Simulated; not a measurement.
# A bilayer of two BeTe sheets of the honeycomb type, the upper one turned by 180 degrees about the normal: a line through a two-coordinate scan

How does the energy of a bilayer of two BeTe sheets of the honeycomb type, the upper one turned by 180 degrees about the normal (4 atoms in the cell) vary with slide of the upper layer along the second cell vector, from Be3 above Be1, at slide of the upper layer along the first cell vector, from Be3 above Be1 = 0.000?

Method: DFT PBE+D3(BJ), scalar-relativistic, plane waves, PAW.

8 further runs of the same task are left out: 1 that didn't finish, 7 set aside as unsound or not needed.

## 1. The system as given

The structure is trigonal, space group P-3m1 (No. 164). Conventional cell: a = 4.009 Å, b = 4.009 Å, c = 17.501 Å, α = 90.00°, β = 90.00°, γ = 120.00°. Around Be (site symmetry 3m) lie 3 Te at 2.31 Å. Te (site symmetry 3m) has 3 Be at 2.31 Å as nearest neighbours.

Coordinates:

```cif
data_structure
_symmetry_space_group_name_H-M 'P 1'
_symmetry_Int_Tables_number 1
_cell_length_a 4.0087
_cell_length_b 4.0087
_cell_length_c 17.5011
_cell_angle_alpha 90.000
_cell_angle_beta 90.000
_cell_angle_gamma 120.000
_cell_volume 243.55
loop_
_atom_site_label
_atom_site_type_symbol
_atom_site_fract_x
_atom_site_fract_y
_atom_site_fract_z
_atom_site_occupancy
Be1 Be 0.33333 0.66667 0.25716 1
Te1 Te 0.66667 0.33333 0.25713 1
Be2 Be 0.33333 0.66667 0.45489 1
Te2 Te 0.00000 0.00000 0.45486 1
```

This is the geometry of the first run shown, built on a cell relaxed beforehand with the same method.

## 2. The scan

Atoms count from 1 in the order of the input.

The upper layer of a bilayer is slid over the lower one; relaxed at each slide: nothing; the origin of the map has Be3 above Be1; the distance between the facing planes is held at 3.46 Å.

First coordinate, slide of the upper layer along the first cell vector, from Be3 above Be1: 9 values from 0.000 to 0.889, periodic. Second coordinate, slide of the upper layer along the second cell vector, from Be3 above Be1: 9 values from 0.000 to 0.889, periodic.

Nothing else is relaxed. Points are written as (first, second).

The two vectors of the plane (Å): (4.009, 0.000, 0.000); (-2.004, 3.472, 0.000).

## 3. The run at (0/9, 0/9) of the map's two axes

The cell repeats along c, and a dipole correction in the vacuum removes the field between the copies.

input.yaml reads:

```yaml
crystal:
  lattice:
    - [4.008671738, 0.0, 0.0]
    - [-2.004335869, 3.4716115605, 0.0]
    - [0.0, 0.0, 17.5010873353]
  atoms:
    - { symbol: Be, position: [0.3333333333, 0.6666666667, 0.2571579458] }
    - { symbol: Te, position: [0.6666666667, 0.3333333333, 0.257126881] }
    - { symbol: Be, position: [0.3333333333, 0.6666666667, 0.4548910124] }
    - { symbol: Te, position: [0.0, 1.0, 0.4548599476] }
basis:
  ecutwfc: 420
kpoints:
  mp_grid: { grid: [9, 9, 1] }
hamiltonian:
  xc: pbe
  dispersion: d3bj
scf:
  occupations: { method: gaussian, width: 0.05 }
output:
  forces: true
  eigenvalues: true
efield:
  axis: 3
  dipole_correction: true
  ramp_width: 0.04
```

Run with:

```bash
> dft run input.yaml --threads 1 --pin off --max-ram 3072MiB --backend cpu --events-out ev --progress --plain --runs-dir out
```

Standard output, shortened:

```text
Warning: RAYON_NUM_THREADS=1 ignored (pool sized by the plan → 1); use --threads N
[...]
Pseudopotentials: kind: paw
Pseudopotential: Be, paw, valence charge 2, recommended cutoff 420 eV (normal), Be.paw
Pseudopotential: Te, paw, valence charge 16, recommended cutoff 420 eV (normal), Te.paw
Functional definition: PBE
[...]
Crystal: 4 atoms, lattice volume = 243.555 Å³
Basis set: ecut = 420 eV, 4787 PW (Γ), exchange–correlation on 54×54×240 points (8 copies of the dense FFT grid, shifted against one another)
Bands: 22, of which v1, the nominal top of the filled ones, is band 18 counted from 1 (17 counted from 0)
Symmetry: 6 space group operations
Space group: P3m1 (ITA 156), of the structure as read, at distance tolerance 6.2e-5 Å
k-points: 12 of 81 (time reversal used)
[...]
SCF iter   1: F=—  HF=-14146.665761 eV  |F-HF|=—  |Δ(HF+E_count)|=         —  Δρ=9.31e-4  dr2=2.91e-3  ethr=1.77e-3  p=0.000 e·Å  D=8.76e-5 V/Å  ΔV_dip=-0.00 eV  dr2_dipole=1.09e-7  V_vac-E_F(+/−)=4.61/4.61 eV  ⟨swp⟩=9.8  Hψ=1641  notcnv=0
[...]
SCF iter   8: F=-14146.667536 eV  HF=-14146.667536 eV  |F-HF|=3.19e-8  |Δ(HF+E_count)|=   6.78e-9  Δρ=2.71e-6  dr2=4.12e-8  ethr=2.78e-10  p=0.000 e·Å  D=6.47e-5 V/Å  ΔV_dip=-0.00 eV  dr2_dipole=1.23e-9  V_vac-E_F(+/−)=4.72/4.72 eV  ⟨swp⟩=7.9  Hψ=1190  notcnv=0
[...]
SCF converged after 8 iterations
Free energy (F): -14146.667536 eV
[...]
E sigma→0 (E₀):  -14146.667536 eV
Fermi energy:    -0.116053 eV
Dipole field:    D = 0.000107 V/Å  (p = 0.000145 e·Å, saw-weighted, corrected)
Work function:   Φ+ = 4.7232 eV   Φ− = 4.7251 eV
Levels:          The Fermi level and band energies are counted from a zero that moves with the ramp; work functions are not
[...]
--- Forces (eV/Å), atoms counted from 1 ---
  atom   1  Be     0.00000000     0.00000000    -0.03462757
  atom   2  Te     0.00000000     0.00000000    -0.19000554
  atom   3  Be     0.00000000    -0.00000000     0.03453033
  atom   4  Te    -0.00000000    -0.00000000     0.19007827
[...]
--- Band table (eV; the first three rows and the last of 12) ---
  k-point 0: bands = ["-36.7198", "-36.7198", "-36.7191", "-36.7191", "-36.6351", "-36.6351", "-36.6342", "-36.6342", "-36.6311", "-36.6303", "-12.3111", "-11.9004", "-3.9560", "-2.0497", "-1.6702", "-1.6702", "-1.6605", "-1.6605", "2.4585", "3.0237", "3.6306", "3.6306"]
[...]
```

It took 12 s on 1 thread of AMD EPYC 7R43 (Zen 3), shared host; peak memory 0.44 GiB.

From the log: gap on the mesh 2.02 eV; ionisation potential 5.73 eV; electron affinity 3.71 eV.

## 4. Grid point (0/9, 2/9) of the map's two axes

Changes to input.yaml since step 3:

```diff
@@ -8,4 +8,4 @@
     - { symbol: Te, position: [0.6666666667, 0.3333333333, 0.257126881] }
-    - { symbol: Be, position: [0.3333333333, 0.6666666667, 0.4548910124] }
-    - { symbol: Te, position: [0.0, 1.0, 0.4548599476] }
+    - { symbol: Be, position: [0.3333333333, 0.8888888889, 0.4548910124] }
+    - { symbol: Te, position: [0.0, 1.2222222222, 0.4548599476] }
 basis:
```

Run with:

```bash
> dft run input.yaml --threads 1 --pin off --max-ram 3072MiB --backend cpu --events-out ev --progress --plain --runs-dir out
```

Standard output, shortened:

```text
Warning: RAYON_NUM_THREADS=1 ignored (pool sized by the plan → 1); use --threads N
[...]
[... 4 set-up lines as earlier in the session ...]
[...]
Crystal: 4 atoms, lattice volume = 243.555 Å³
Basis set: ecut = 420 eV, 4787 PW (Γ), exchange–correlation on 54×54×240 points (8 copies of the dense FFT grid, shifted against one another)
Bands: 22, of which v1, the nominal top of the filled ones, is band 18 counted from 1 (17 counted from 0)
Symmetry: 1 space group operations
Space group: P1 (ITA 1), of the structure as read, at distance tolerance 6.2e-5 Å
k-points: 41 of 81 (time reversal used)
[...]
SCF iter   7: F=-14146.606865 eV  HF=-14146.606865 eV  |F-HF|=1.32e-8  |Δ(HF+E_count)|=   1.27e-7  Δρ=4.21e-6  dr2=8.22e-8  ethr=2.78e-10  p=0.000 e·Å  D=6.67e-5 V/Å  ΔV_dip=-0.00 eV  dr2_dipole=3.55e-9  V_vac-E_F(+/−)=4.47/4.48 eV  ⟨swp⟩=4.1  Hψ=4016  notcnv=0
[...]
SCF converged after 7 iterations
Free energy (F): -14146.606865 eV
[...]
E sigma→0 (E₀):  -14146.606865 eV
Fermi energy:    0.149332 eV
Dipole field:    D = 0.000139 V/Å  (p = 0.000187 e·Å, saw-weighted, corrected)
Work function:   Φ+ = 4.4739 eV   Φ− = 4.4763 eV
Levels:          The Fermi level and band energies are counted from a zero that moves with the ramp; work functions are not
[...]
--- Forces (eV/Å), atoms counted from 1 ---
  atom   1  Be     0.05010991    -0.04709011    -0.01519712
  atom   2  Te    -0.21221619     0.08669219    -0.33581967
  atom   3  Be    -0.05011341     0.04702874     0.01519109
  atom   4  Te     0.21222078    -0.08663164     0.33579945
[...]
--- Band table (eV; the first three rows and the last of 41) ---
[... band rows left out ...]
[...]
```

Wall time 27 s (1 thread of AMD EPYC 7R43 (Zen 3), shared host); peak memory 0.54 GiB.

From the log: gap on the mesh 1.74 eV; ionisation potential 5.34 eV; electron affinity 3.61 eV.

## 5. Point (0/9, 4/9) of the map's two axes

Changes to input.yaml since step 4:

```diff
@@ -8,4 +8,4 @@
     - { symbol: Te, position: [0.6666666667, 0.3333333333, 0.257126881] }
-    - { symbol: Be, position: [0.3333333333, 0.8888888889, 0.4548910124] }
-    - { symbol: Te, position: [0.0, 1.2222222222, 0.4548599476] }
+    - { symbol: Be, position: [0.3333333333, 1.1111111111, 0.4548910124] }
+    - { symbol: Te, position: [0.0, 1.4444444444, 0.4548599476] }
 basis:
```

Run with:

```bash
> dft run input.yaml --threads 1 --pin off --max-ram 3072MiB --backend cpu --events-out ev --progress --plain --runs-dir out
```

Standard output, shortened:

```text
Warning: RAYON_NUM_THREADS=1 ignored (pool sized by the plan → 1); use --threads N
[...]
[... 4 set-up lines as earlier in the session ...]
[...]
Crystal: 4 atoms, lattice volume = 243.555 Å³
Basis set: ecut = 420 eV, 4787 PW (Γ), exchange–correlation on 54×54×240 points (8 copies of the dense FFT grid, shifted against one another)
Bands: 22, of which v1, the nominal top of the filled ones, is band 18 counted from 1 (17 counted from 0)
[... 2 set-up lines as earlier in the session ...]
k-points: 41 of 81 (time reversal used)
[...]
SCF iter   7: F=-14146.523467 eV  HF=-14146.523467 eV  |F-HF|=5.80e-9  |Δ(HF+E_count)|=   2.03e-8  Δρ=1.73e-6  dr2=1.25e-8  ethr=2.78e-10  p=0.000 e·Å  D=8.30e-5 V/Å  ΔV_dip=-0.00 eV  dr2_dipole=2.59e-9  V_vac-E_F(+/−)=4.32/4.32 eV  ⟨swp⟩=4.7  Hψ=4414  notcnv=0
[...]
SCF converged after 7 iterations
Free energy (F): -14146.523467 eV
[...]
E sigma→0 (E₀):  -14146.523467 eV
Fermi energy:    0.322378 eV
Dipole field:    D = 0.000145 V/Å  (p = 0.000195 e·Å, saw-weighted, corrected)
Work function:   Φ+ = 4.3225 eV   Φ− = 4.3250 eV
Levels:          The Fermi level and band energies are counted from a zero that moves with the ramp; work functions are not
[...]
--- Forces (eV/Å), atoms counted from 1 ---
  atom   1  Be     0.06137004     0.00855355     0.01800965
  atom   2  Te    -0.34845584    -0.12880249    -0.54464077
  atom   3  Be    -0.06141665    -0.00860485    -0.01786253
  atom   4  Te     0.34850314     0.12885324     0.54447006
[...]
--- Band table (eV; the first three rows and the last of 41) ---
[... band rows left out ...]
[...]
```

Run time: 28 s. Hardware: 1 thread of AMD EPYC 7R43 (Zen 3), shared host; peak memory 0.54 GiB.

This gives gap on the mesh 1.64 eV; ionisation potential 5.14 eV; electron affinity 3.50 eV.

## 6. Changing settings: xc rpbe, dr2_threshold 1.0e-06, accuracy high

Changes to input.yaml since step 5:

```diff
@@ -15,3 +15,3 @@
 hamiltonian:
-  xc: pbe
+  xc: rpbe
   dispersion: d3bj
@@ -19,2 +19,3 @@
   occupations: { method: gaussian, width: 0.05 }
+  convergence: { dr2_threshold: 1.0e-06 }
 output:
@@ -26 +27,2 @@
   ramp_width: 0.04
+accuracy: high
```

Run with:

```bash
> dft run input.yaml --threads 1 --pin off --max-ram 3072MiB --backend cpu --events-out ev --progress --plain --runs-dir out
```

Standard output, shortened:

```text
Warning: scf.convergence.dr2_threshold = 1e-6 eV is looser than this run's default, which is 1e-7 eV or tighter. The error in the forces grows as the threshold's square root, so leave the key out unless less accurate forces are enough
Warning: RAYON_NUM_THREADS=1 ignored (pool sized by the plan → 1); use --threads N
[...]
[... 3 set-up lines as earlier in the session ...]
Functional definition: RPBE
[...]
Crystal: 4 atoms, lattice volume = 243.555 Å³
Basis set: ecut = 420 eV, 4787 PW (Γ), exchange–correlation on 64×64×270 points (8 copies of the dense FFT grid, shifted against one another)
Bands: 22, of which v1, the nominal top of the filled ones, is band 18 counted from 1 (17 counted from 0)
[... 2 set-up lines as earlier in the session ...]
k-points: 41 of 81 (time reversal used)
[...]
SCF iter   6: F=-14169.194762 eV  HF=-14169.194762 eV  |F-HF|=6.88e-8  |Δ(HF+E_count)|=   2.19e-6  Δρ=1.15e-5  dr2=7.90e-7  ethr=2.78e-9  p=0.000 e·Å  D=1.17e-4 V/Å  ΔV_dip=-0.00 eV  dr2_dipole=1.03e-8  V_vac-E_F(+/−)=4.21/4.21 eV  ⟨swp⟩=8.3  Hψ=4348  notcnv=0
[...]
SCF converged after 6 iterations
Free energy (F): -14169.194762 eV
[...]
E sigma→0 (E₀):  -14169.194762 eV
Fermi energy:    0.440395 eV
Dipole field:    D = -0.000007 V/Å  (p = -0.000009 e·Å, saw-weighted, corrected)
Work function:   Φ+ = 4.2068 eV   Φ− = 4.2067 eV
Levels:          The Fermi level and band energies are counted from a zero that moves with the ramp; work functions are not
[...]
--- Forces (eV/Å), atoms counted from 1 ---
  atom   1  Be     0.04318021    -0.00279182     0.13958950
  atom   2  Te    -0.31283116    -0.12547677    -0.09731743
  atom   3  Be    -0.04325515     0.00272412    -0.13943331
  atom   4  Te     0.31290227     0.12553957     0.09722250
[...]
--- Band table (eV; the first three rows and the last of 41) ---
[... band rows left out ...]
[...]
```

Run time: 41 s. Hardware: 1 thread of AMD EPYC 7R43 (Zen 3), shared host; peak memory 0.57 GiB.

| run | ending | energy change | gap (eV) | force (eV/Å) | cycles | time |
| --- | --- | --- | --- | --- | --- | --- |
| step 5 | converged | - | 1.64 | 0.66 | 7 | 28 s |
| variant | converged | not comparable | 1.71 | 0.35 | 6 | 41 s |

After a change of functional the difference of the totals has no physical meaning; the gap on the mesh goes from 1.64 to 1.71 eV and the largest force goes from 0.66 to 0.35 eV/Å. The accuracy level changed too. Cost: 6 SCF cycles against 7, 41 s against 28 s.

## 7. The run at (0/9, 6/9) of the map's two axes

Changes to input.yaml since step 5:

```diff
@@ -8,4 +8,4 @@
     - { symbol: Te, position: [0.6666666667, 0.3333333333, 0.257126881] }
-    - { symbol: Be, position: [0.3333333333, 1.1111111111, 0.4548910124] }
-    - { symbol: Te, position: [0.0, 1.4444444444, 0.4548599476] }
+    - { symbol: Be, position: [0.3333333333, 1.3333333333, 0.4548910124] }
+    - { symbol: Te, position: [0.0, 1.6666666667, 0.4548599476] }
 basis:
```

Run with:

```bash
> dft run input.yaml --threads 1 --pin off --max-ram 3072MiB --backend cpu --events-out ev --progress --plain --runs-dir out
```

Standard output, shortened:

```text
Warning: RAYON_NUM_THREADS=1 ignored (pool sized by the plan → 1); use --threads N
[...]
[... 4 set-up lines as earlier in the session ...]
[...]
Crystal: 4 atoms, lattice volume = 243.555 Å³
Basis set: ecut = 420 eV, 4787 PW (Γ), exchange–correlation on 54×54×240 points (8 copies of the dense FFT grid, shifted against one another)
Bands: 22, of which v1, the nominal top of the filled ones, is band 18 counted from 1 (17 counted from 0)
[... 2 set-up lines as earlier in the session ...]
k-points: 41 of 81 (time reversal used)
[...]
SCF iter   7: F=-14146.556227 eV  HF=-14146.556227 eV  |F-HF|=5.12e-9  |Δ(HF+E_count)|=   5.97e-8  Δρ=1.64e-6  dr2=1.62e-8  ethr=2.78e-10  p=0.000 e·Å  D=7.41e-5 V/Å  ΔV_dip=-0.00 eV  dr2_dipole=4.00e-9  V_vac-E_F(+/−)=4.41/4.41 eV  ⟨swp⟩=6.7  Hψ=3994  notcnv=0
[...]
SCF converged after 7 iterations
Free energy (F): -14146.556227 eV
[...]
E sigma→0 (E₀):  -14146.556227 eV
Fermi energy:    0.224943 eV
Dipole field:    D = 0.000151 V/Å  (p = 0.000204 e·Å, saw-weighted, corrected)
Work function:   Φ+ = 4.4116 eV   Φ− = 4.4142 eV
Levels:          The Fermi level and band energies are counted from a zero that moves with the ramp; work functions are not
[...]
--- Forces (eV/Å), atoms counted from 1 ---
  atom   1  Be     0.00572917     0.07152658     0.00258974
  atom   2  Te    -0.15394307    -0.27492398    -0.46114444
  atom   3  Be    -0.00580344    -0.07150919    -0.00251195
  atom   4  Te     0.15401739     0.27490795     0.46102642
[...]
--- Band table (eV; the first three rows and the last of 41) ---
[... band rows left out ...]
[...]
```

It took 26 s on 1 thread of AMD EPYC 7R43 (Zen 3), shared host; peak memory 0.53 GiB.

This gives gap on the mesh 1.55 eV; ionisation potential 5.19 eV; electron affinity 3.64 eV.

[end of part 1 of 2]
